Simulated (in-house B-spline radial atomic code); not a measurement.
**Mc⁴⁺: a fraction of an electron removed from 6d**

Aim: the energy of Mc⁴⁺ as a fraction of an electron is removed from 6d, to see how far it bends away from a straight line.

Program: in-house B-spline radial atomic code version 1. Level of theory: scalar-relativistic (spin-free one-electron X2C) TPSSh, spin-polarised, spherical fractional occupations, Fermi nucleus, basis-set limit. These are calculated values, not measurements, unless marked.

### 1 The system

- element: moscovium (Z = 115)
- charge: +4
- electrons: 111
- configuration: [Rn] 5f14 6d10 7s1
- Hamiltonian: scalar-relativistic (X2C)
- nucleus: Fermi, rms radius 6.104 fm

The outer shells:

[Rn] 5f14 6d10 7s1
```
[Rn] core
5f [↑↓][↑↓][↑↓][↑↓][↑↓][↑↓][↑↓]
6d [↑↓][↑↓][↑↓][↑↓][↑↓]
7s [↑ ]
```

Where spins are not typed, each open shell is filled with up spins first.

### 2 The start, at fraction 0

The run's settings:

```ini
Z = 115
electrons = 111.0
configuration = [Rn] 5f14 6d10 7s1
hamiltonian = x2c
method = tpssh
spin_polarised = True
nucleus = fermi
rms_radius = 6.103572572549927
mass_number = 290
atomic_mass = 290.196235
speed_of_light = 137.035999084
```

Results of the run (chosen fields of its result record, rounded):

```text
{
  "status": "converged",
  "scf [iteration, energy, orbital gradient]": [
    [1, -50561.33656, 0.184],
    [2, -50561.3480464, 0.00238],
    [3, -50561.348078, 0.000848],
    [4, -50561.3480793, 0.000381],
    [5, -50561.3480795, 3.56e-05],
    [6, -50561.3480795, 2.04e-05],
    [7, -50561.3480795, 1.32e-05],
    [8, -50561.3480795, 2.75e-06],
    [9, -50561.3480795, 1.26e-06],
    [10, -50561.3480795, 6.55e-07]
  ],
  "energy [hartree]": {"total": -50561.3480795, "kinetic": 74474.1938242, "nuclear": -142075.578153, "coulomb": 17796.0218685, "exact_exchange": -74.1497575718, "xc": -681.835861508},
  "orbitals [hartree, bohr; first row names the columns]": [
    ["name", "occ", "eps", "<r>", "<r^2>", "<1/r>", "r_max"],
    ["1s up", 1.0, -7558.3384, 0.0082304, 0.00010464, 255.09, 0.0037232],
    ["1s down", 1.0, -7558.3352, 0.0082304, 0.00010464, 255.09, 0.0037232],
    ["2s up", 1.0, -1560.1107, 0.037785, 0.0017727, 64.54, 0.032163],
    ["2s down", 1.0, -1560.1094, 0.037785, 0.0017727, 64.54, 0.032163],
    ["2p up", 3.0, -1171.2725, 0.038795, 0.0018764, 34.305, 0.029336],
    ["2p down", 3.0, -1171.2719, 0.038795, 0.0018764, 34.305, 0.029336],
    ["3s up", 1.0, -422.68712, 0.10155, 0.011995, 21.262, 0.094741],
    ["3s down", 1.0, -422.68609, 0.10155, 0.011995, 21.262, 0.094741],
    ["3p up", 3.0, -319.06741, 0.11107, 0.01447, 13.479, 0.10292],
    ["3p down", 3.0, -319.06678, 0.11107, 0.01447, 13.479, 0.10292],
    ["3d up", 5.0, -250.92113, 0.10464, 0.012798, 11.452, 0.086414],
    ["3d down", 5.0, -250.9206, 0.10464, 0.012798, 11.452, 0.086415],
    ["4s up", 1.0, -123.86929, 0.21827, 0.054049, 8.6541, 0.21072],
    ["4s down", 1.0, -123.86813, 0.21827, 0.05405, 8.6541, 0.21072],
    ["4p up", 3.0, -90.184687, 0.24497, 0.068388, 6.0801, 0.23571],
    ["4p down", 3.0, -90.183785, 0.24497, 0.068387, 6.0801, 0.23571],
    ["4d up", 5.0, -64.680349, 0.2561, 0.075458, 5.2242, 0.24111],
    ["4d down", 5.0, -64.679379, 0.2561, 0.075457, 5.2242, 0.2411],
    ["5s up", 1.0, -34.255778, 0.43071, 0.20774, 3.8724, 0.41904],
    ["5s down", 1.0, -34.254074, 0.43071, 0.20774, 3.8722, 0.41906],
    ["5p up", 3.0, -22.926897, 0.49658, 0.27688, 2.8791, 0.47875],
    ["5p down", 3.0, -22.925472, 0.49655, 0.27685, 2.8793, 0.47874],
    ["4f up", 7.0, -42.956206, 0.24279, 0.067846, 4.8136, 0.20258],
    ["4f down", 7.0, -42.955249, 0.24279, 0.067845, 4.8136, 0.20258],
    ["5d up", 5.0, -13.641524, 0.56316, 0.35904, 2.4016, 0.53016],
    ["5d down", 5.0, -13.639309, 0.56313, 0.35901, 2.4018, 0.53011],
    ["6s up", 1.0, -7.9401538, 0.86693, 0.83714, 1.7057, 0.82164],
    ["6s down", 1.0, -7.9358307, 0.86706, 0.83725, 1.7048, 0.82197],
    ["6p up", 3.0, -4.7324665, 1.0687, 1.2759, 1.2528, 0.98785],
    ["6p down", 3.0, -4.7265225, 1.0663, 1.2693, 1.2554, 0.98726],
    ["5f up", 7.0, -5.5882971, 0.65692, 0.4993, 1.9714, 0.57773],
    ["5f down", 7.0, -5.5855552, 0.65682, 0.4991, 1.9717, 0.57763],
    ["6d up", 5.0, -2.2289066, 1.428, 2.304, 0.90329, 1.2487],
    ["6d down", 5.0, -2.2083269, 1.4203, 2.2798, 0.90918, 1.2439],
    ["7s up", 1.0, -2.0158637, 1.9142, 4.0669, 0.6963, 1.7671]
  ],
  "sum_r [bohr^k]": {"-1": 1353.757, "1": 53.07076, "2": 51.42814}
}
```

Run time: 0.68 s. Hardware: 1 thread, shared host.

Meta-GGA runs start from a PBE run whose iterations are not counted.

### 3 0.02 electron removed from 6d

Changes to the settings of step 2:

```diff
@@ -1,4 +1,4 @@
 Z = 115
-electrons = 111.0
-configuration = [Rn] 5f14 6d10 7s1
+electrons = 110.98
+configuration = [Rn] 5f14 6d9.98 7s1
 hamiltonian = x2c
```

Results of the run:

```text
{
  "status": "converged",
  "iterations": 10,
  "energy [hartree]": {"total": -50561.3038132, "kinetic": 74474.1585525, "nuclear": -142074.204735, "coulomb": 17794.7143737, "exact_exchange": -74.1479596535, "xc": -681.824044893},
  "orbitals [hartree, bohr; first row names the columns]": [
    ["name", "occ", "eps", "<r>"],
    ["1s up", 1.0, -7558.3504, 0.0082304],
    ["1s down", 1.0, -7558.3472, 0.0082304],
    ["2s up", 1.0, -1560.1228, 0.037785],
    ["2s down", 1.0, -1560.1214, 0.037785],
    ["2p up", 3.0, -1171.2846, 0.038795],
    ["2p down", 3.0, -1171.284, 0.038795],
    ["3s up", 1.0, -422.69914, 0.10155],
    ["3s down", 1.0, -422.69808, 0.10155],
    ["3p up", 3.0, -319.07942, 0.11107],
    ["3p down", 3.0, -319.07877, 0.11107],
    ["3d up", 5.0, -250.93315, 0.10464],
    ["3d down", 5.0, -250.93259, 0.10464],
    ["4s up", 1.0, -123.88127, 0.21827],
    ["4s down", 1.0, -123.88007, 0.21827],
    ["4p up", 3.0, -90.196654, 0.24497],
    ["4p down", 3.0, -90.195718, 0.24497],
    ["4d up", 5.0, -64.692318, 0.2561],
    ["4d down", 5.0, -64.691304, 0.2561],
    ["5s up", 1.0, -34.267711, 0.43071],
    ["5s down", 1.0, -34.265905, 0.43071],
    ["5p up", 3.0, -22.9388, 0.49658],
    ["5p down", 3.0, -22.937292, 0.49655],
    ["4f up", 7.0, -42.968173, 0.24279],
    ["4f down", 7.0, -42.967177, 0.24279],
    ["5d up", 5.0, -13.653402, 0.56316],
    ["5d down", 5.0, -13.651113, 0.56313],
    ["6s up", 1.0, -7.9519576, 0.86691],
    ["6s down", 1.0, -7.9473626, 0.86702],
    ["6p up", 3.0, -4.7440738, 1.0686],
    ["6p down", 3.0, -4.7375679, 1.0661],
    ["5f up", 7.0, -5.6001456, 0.65691],
    ["5f down", 7.0, -5.5972875, 0.6568],
    ["6d up", 5.0, -2.2397078, 1.4273],
    ["6d down", 4.98, -2.218304, 1.4197],
    ["7s up", 1.0, -2.0252048, 1.9128]
  ],
  "sum_r [bohr^k]": {"-1": 1353.745, "1": 53.03339, "2": 51.3509},
  "energy_minus_base [hartree]": 0.0442663103
}
```

Wall time 0.58 s (1 thread, shared host).

energy_minus_base is the energy less that of the reference run.

### 4 0.19 electron removed from 6d

Changes to the settings of step 3:

```diff
@@ -1,4 +1,4 @@
 Z = 115
-electrons = 110.98
-configuration = [Rn] 5f14 6d9.98 7s1
+electrons = 110.81
+configuration = [Rn] 5f14 6d9.81 7s1
 hamiltonian = x2c
```

Results of the run:

```text
{
  "status": "converged",
  "iterations": 9,
  "energy [hartree]": {"total": -50560.9194733, "kinetic": 74473.8520089, "nuclear": -142062.470743, "coulomb": 17783.5553105, "exact_exchange": -74.1328190348, "xc": -681.723230807},
  "orbitals [hartree, bohr; first row names the columns]": [
    ["name", "occ", "eps", "<r>"],
    ["1s up", 1.0, -7558.453, 0.0082304],
    ["1s down", 1.0, -7558.4498, 0.0082304],
    ["2s up", 1.0, -1560.226, 0.037785],
    ["2s down", 1.0, -1560.2243, 0.037785],
    ["2p up", 3.0, -1171.3879, 0.038795],
    ["2p down", 3.0, -1171.3869, 0.038795],
    ["3s up", 1.0, -422.8018, 0.10155],
    ["3s down", 1.0, -422.80058, 0.10155],
    ["3p up", 3.0, -319.18202, 0.11107],
    ["3p down", 3.0, -319.18122, 0.11107],
    ["3d up", 5.0, -251.03591, 0.10464],
    ["3d down", 5.0, -251.03503, 0.10464],
    ["4s up", 1.0, -123.98361, 0.21827],
    ["4s down", 1.0, -123.98204, 0.21827],
    ["4p up", 3.0, -90.298879, 0.24497],
    ["4p down", 3.0, -90.297659, 0.24497],
    ["4d up", 5.0, -64.794559, 0.2561],
    ["4d down", 5.0, -64.793167, 0.2561],
    ["5s up", 1.0, -34.369647, 0.4307],
    ["5s down", 1.0, -34.366962, 0.43071],
    ["5p up", 3.0, -23.040464, 0.49657],
    ["5p down", 3.0, -23.038243, 0.49655],
    ["4f up", 7.0, -43.0704, 0.24279],
    ["4f down", 7.0, -43.069072, 0.24279],
    ["5d up", 5.0, -13.754856, 0.56315],
    ["5d down", 5.0, -13.751928, 0.56312],
    ["6s up", 1.0, -8.0527498, 0.86678],
    ["6s down", 1.0, -8.0458188, 0.8667],
    ["6p up", 3.0, -4.8431569, 1.0678],
    ["6p down", 3.0, -4.8318328, 1.0651],
    ["5f up", 7.0, -5.7013372, 0.65684],
    ["5f down", 7.0, -5.6974816, 0.65662],
    ["6d up", 5.0, -2.3319075, 1.4214],
    ["6d down", 4.81, -2.3034401, 1.4144],
    ["7s up", 1.0, -2.1049362, 1.9017]
  ],
  "sum_r [bohr^k]": {"-1": 1353.644, "1": 52.71749, "2": 50.70158},
  "energy_minus_base [hartree]": 0.428606221
}
```

It took 0.54 s on 1 thread, shared host.

### 5 0.33 electron removed from 6d

Changes to the settings of step 4:

```diff
@@ -1,4 +1,4 @@
 Z = 115
-electrons = 110.81
-configuration = [Rn] 5f14 6d9.81 7s1
+electrons = 110.67
+configuration = [Rn] 5f14 6d9.67 7s1
 hamiltonian = x2c
```

Results of the run:

```text
{
  "status": "converged",
  "iterations": 9,
  "energy [hartree]": {"total": -50560.592057, "kinetic": 74473.5885684, "nuclear": -142052.723309, "coulomb": 17774.3029008, "exact_exchange": -74.1205394044, "xc": -681.639677343},
  "orbitals [hartree, bohr; first row names the columns]": [
    ["name", "occ", "eps", "<r>"],
    ["1s up", 1.0, -7558.5383, 0.0082304],
    ["1s down", 1.0, -7558.535, 0.0082304],
    ["2s up", 1.0, -1560.3118, 0.037785],
    ["2s down", 1.0, -1560.3098, 0.037785],
    ["2p up", 3.0, -1171.4737, 0.038795],
    ["2p down", 3.0, -1171.4724, 0.038795],
    ["3s up", 1.0, -422.88706, 0.10155],
    ["3s down", 1.0, -422.88571, 0.10155],
    ["3p up", 3.0, -319.26724, 0.11107],
    ["3p down", 3.0, -319.2663, 0.11107],
    ["3d up", 5.0, -251.12126, 0.10464],
    ["3d down", 5.0, -251.12011, 0.10464],
    ["4s up", 1.0, -124.06859, 0.21827],
    ["4s down", 1.0, -124.06672, 0.21827],
    ["4p up", 3.0, -90.383767, 0.24497],
    ["4p down", 3.0, -90.38231, 0.24497],
    ["4d up", 5.0, -64.87946, 0.2561],
    ["4d down", 5.0, -64.877753, 0.25609],
    ["5s up", 1.0, -34.454278, 0.4307],
    ["5s down", 1.0, -34.450859, 0.43071],
    ["5p up", 3.0, -23.124862, 0.49656],
    ["5p down", 3.0, -23.122045, 0.49655],
    ["4f up", 7.0, -43.155291, 0.24279],
    ["4f down", 7.0, -43.153685, 0.24279],
    ["5d up", 5.0, -13.839074, 0.56314],
    ["5d down", 5.0, -13.83561, 0.5631],
    ["6s up", 1.0, -8.1363762, 0.86667],
    ["6s down", 1.0, -8.1274881, 0.86642],
    ["6p up", 3.0, -4.9253217, 1.0671],
    ["6p down", 3.0, -4.9099731, 1.0642],
    ["5f up", 7.0, -5.7853241, 0.65677],
    ["5f down", 7.0, -5.7806334, 0.65648],
    ["6d up", 5.0, -2.4083588, 1.4166],
    ["6d down", 4.67, -2.373995, 1.4101],
    ["7s up", 1.0, -2.1710407, 1.8927]
  ],
  "sum_r [bohr^k]": {"-1": 1353.559, "1": 52.45957, "2": 50.17638},
  "energy_minus_base [hartree]": 0.756022513
}
```

Wall time 0.53 s (1 thread, shared host).

### 6 0.4 electron removed from 6d

Changes to the settings of step 5:

```diff
@@ -1,4 +1,4 @@
 Z = 115
-electrons = 110.67
-configuration = [Rn] 5f14 6d9.67 7s1
+electrons = 110.6
+configuration = [Rn] 5f14 6d9.6 7s1
 hamiltonian = x2c
```

Results of the run:

```text
{
  "status": "converged",
  "iterations": 9,
  "energy [hartree]": {"total": -50560.4246382, "kinetic": 74473.4533607, "nuclear": -142047.82198, "coulomb": 17769.6561816, "exact_exchange": -74.114465901, "xc": -681.597734497},
  "orbitals [hartree, bohr; first row names the columns]": [
    ["name", "occ", "eps", "<r>"],
    ["1s up", 1.0, -7558.5811, 0.0082304],
    ["1s down", 1.0, -7558.5778, 0.0082304],
    ["2s up", 1.0, -1560.355, 0.037785],
    ["2s down", 1.0, -1560.3528, 0.037785],
    ["2p up", 3.0, -1171.5168, 0.038795],
    ["2p down", 3.0, -1171.5154, 0.038795],
    ["3s up", 1.0, -422.92993, 0.10155],
    ["3s down", 1.0, -422.92851, 0.10155],
    ["3p up", 3.0, -319.31009, 0.11107],
    ["3p down", 3.0, -319.30908, 0.11107],
    ["3d up", 5.0, -251.16417, 0.10464],
    ["3d down", 5.0, -251.16288, 0.10464],
    ["4s up", 1.0, -124.11132, 0.21827],
    ["4s down", 1.0, -124.10929, 0.21827],
    ["4p up", 3.0, -90.426443, 0.24497],
    ["4p down", 3.0, -90.424867, 0.24497],
    ["4d up", 5.0, -64.922143, 0.2561],
    ["4d down", 5.0, -64.920276, 0.25609],
    ["5s up", 1.0, -34.496819, 0.4307],
    ["5s down", 1.0, -34.493029, 0.43071],
    ["5p up", 3.0, -23.167285, 0.49656],
    ["5p down", 3.0, -23.164167, 0.49655],
    ["4f up", 7.0, -43.197968, 0.24279],
    ["4f down", 7.0, -43.196222, 0.24279],
    ["5d up", 5.0, -13.881403, 0.56313],
    ["5d down", 5.0, -13.877669, 0.5631],
    ["6s up", 1.0, -8.1783954, 0.86662],
    ["6s down", 1.0, -8.1685171, 0.86628],
    ["6p up", 3.0, -4.9665921, 1.0668],
    ["6p down", 3.0, -4.9492118, 1.0637],
    ["5f up", 7.0, -5.8275337, 0.65674],
    ["5f down", 7.0, -5.8224207, 0.6564],
    ["6d up", 5.0, -2.4467583, 1.4142],
    ["6d down", 4.6, -2.409419, 1.408],
    ["7s up", 1.0, -2.2042406, 1.8883]
  ],
  "sum_r [bohr^k]": {"-1": 1353.517, "1": 52.33135, "2": 49.91689},
  "energy_minus_base [hartree]": 0.923441341
}
```

Wall time 0.54 s (1 thread, shared host).

### 7 0.5 electron removed from 6d

Changes to the settings of step 6:

```diff
@@ -1,4 +1,4 @@
 Z = 115
-electrons = 110.6
-configuration = [Rn] 5f14 6d9.6 7s1
+electrons = 110.5
+configuration = [Rn] 5f14 6d9.5 7s1
 hamiltonian = x2c
```

Results of the run:

```text
{
  "status": "converged",
  "iterations": 9,
  "energy [hartree]": {"total": -50560.181159, "kinetic": 74473.2561555, "nuclear": -142040.788414, "coulomb": 17762.9945972, "exact_exchange": -74.1058675817, "xc": -681.537630587},
  "orbitals [hartree, bohr; first row names the columns]": [
    ["name", "occ", "eps", "<r>"],
    ["1s up", 1.0, -7558.6426, 0.0082304],
    ["1s down", 1.0, -7558.6393, 0.0082304],
    ["2s up", 1.0, -1560.4169, 0.037785],
    ["2s down", 1.0, -1560.4145, 0.037785],
    ["2p up", 3.0, -1171.5787, 0.038795],
    ["2p down", 3.0, -1171.577, 0.038795],
    ["3s up", 1.0, -422.99144, 0.10155],
    ["3s down", 1.0, -422.98993, 0.10155],
    ["3p up", 3.0, -319.37157, 0.11107],
    ["3p down", 3.0, -319.37046, 0.11107],
    ["3d up", 5.0, -251.22574, 0.10464],
    ["3d down", 5.0, -251.22427, 0.10464],
    ["4s up", 1.0, -124.17262, 0.21827],
    ["4s down", 1.0, -124.17038, 0.21827],
    ["4p up", 3.0, -90.487675, 0.24497],
    ["4p down", 3.0, -90.485926, 0.24497],
    ["4d up", 5.0, -64.983383, 0.2561],
    ["4d down", 5.0, -64.981288, 0.25609],
    ["5s up", 1.0, -34.557851, 0.43069],
    ["5s down", 1.0, -34.553528, 0.43071],
    ["5p up", 3.0, -23.228144, 0.49656],
    ["5p down", 3.0, -23.224593, 0.49654],
    ["4f up", 7.0, -43.2592, 0.24279],
    ["4f down", 7.0, -43.257252, 0.24279],
    ["5d up", 5.0, -13.942126, 0.56312],
    ["5d down", 5.0, -13.938003, 0.56309],
    ["6s up", 1.0, -8.2386582, 0.86653],
    ["6s down", 1.0, -8.2273519, 0.86608],
    ["6p up", 3.0, -5.0257649, 1.0663],
    ["6p down", 3.0, -5.0054592, 1.063],
    ["5f up", 7.0, -5.8880805, 0.6567],
    ["5f down", 7.0, -5.8823586, 0.65629],
    ["6d up", 5.0, -2.5018133, 1.4108],
    ["6d down", 4.5, -2.4601916, 1.405],
    ["7s up", 1.0, -2.251838, 1.882]
  ],
  "sum_r [bohr^k]": {"-1": 1353.455, "1": 52.14901, "2": 49.54969},
  "energy_minus_base [hartree]": 1.1669205
}
```

Wall time 0.53 s (1 thread, shared host).

### 8 0.6 electron removed from 6d

Changes to the settings of step 7:

```diff
@@ -1,4 +1,4 @@
 Z = 115
-electrons = 110.5
-configuration = [Rn] 5f14 6d9.5 7s1
+electrons = 110.4
+configuration = [Rn] 5f14 6d9.4 7s1
 hamiltonian = x2c
```

Results of the run:

```text
{
  "status": "converged",
  "iterations": 9,
  "energy [hartree]": {"total": -50559.9325928, "kinetic": 74473.0541681, "nuclear": -142033.717862, "coulomb": 17756.3057783, "exact_exchange": -74.0973626081, "xc": -681.477315076},
  "orbitals [hartree, bohr; first row names the columns]": [
    ["name", "occ", "eps", "<r>"],
    ["1s up", 1.0, -7558.7045, 0.0082304],
    ["1s down", 1.0, -7558.7011, 0.0082304],
    ["2s up", 1.0, -1560.4791, 0.037785],
    ["2s down", 1.0, -1560.4765, 0.037785],
    ["2p up", 3.0, -1171.641, 0.038795],
    ["2p down", 3.0, -1171.6391, 0.038795],
    ["3s up", 1.0, -423.05328, 0.10155],
    ["3s down", 1.0, -423.05166, 0.10155],
    ["3p up", 3.0, -319.43337, 0.11107],
    ["3p down", 3.0, -319.43216, 0.11107],
    ["3d up", 5.0, -251.28764, 0.10464],
    ["3d down", 5.0, -251.28596, 0.10464],
    ["4s up", 1.0, -124.23424, 0.21827],
    ["4s down", 1.0, -124.23177, 0.21827],
    ["4p up", 3.0, -90.549217, 0.24497],
    ["4p down", 3.0, -90.547295, 0.24497],
    ["4d up", 5.0, -65.044933, 0.25609],
    ["4d down", 5.0, -65.042607, 0.25609],
    ["5s up", 1.0, -34.619184, 0.43069],
    ["5s down", 1.0, -34.614323, 0.43071],
    ["5p up", 3.0, -23.289301, 0.49655],
    ["5p down", 3.0, -23.285314, 0.49654],
    ["4f up", 7.0, -43.320743, 0.24279],
    ["4f down", 7.0, -43.318592, 0.24279],
    ["5d up", 5.0, -14.003144, 0.56312],
    ["5d down", 5.0, -13.998627, 0.56308],
    ["6s up", 1.0, -8.2991956, 0.86645],
    ["6s down", 1.0, -8.2864449, 0.86588],
    ["6p up", 3.0, -5.0851881, 1.0658],
    ["6p down", 3.0, -5.0619297, 1.0624],
    ["5f up", 7.0, -5.9489158, 0.65665],
    ["5f down", 7.0, -5.9425783, 0.65618],
    ["6d up", 5.0, -2.5571, 1.4075],
    ["6d down", 4.4, -2.511158, 1.402],
    ["7s up", 1.0, -2.2996323, 1.8759]
  ],
  "sum_r [bohr^k]": {"-1": 1353.394, "1": 51.96763, "2": 49.18651},
  "energy_minus_base [hartree]": 1.41548669
}
```

It took 0.54 s on 1 thread, shared host.

(Part 1 of 2 ends here.)
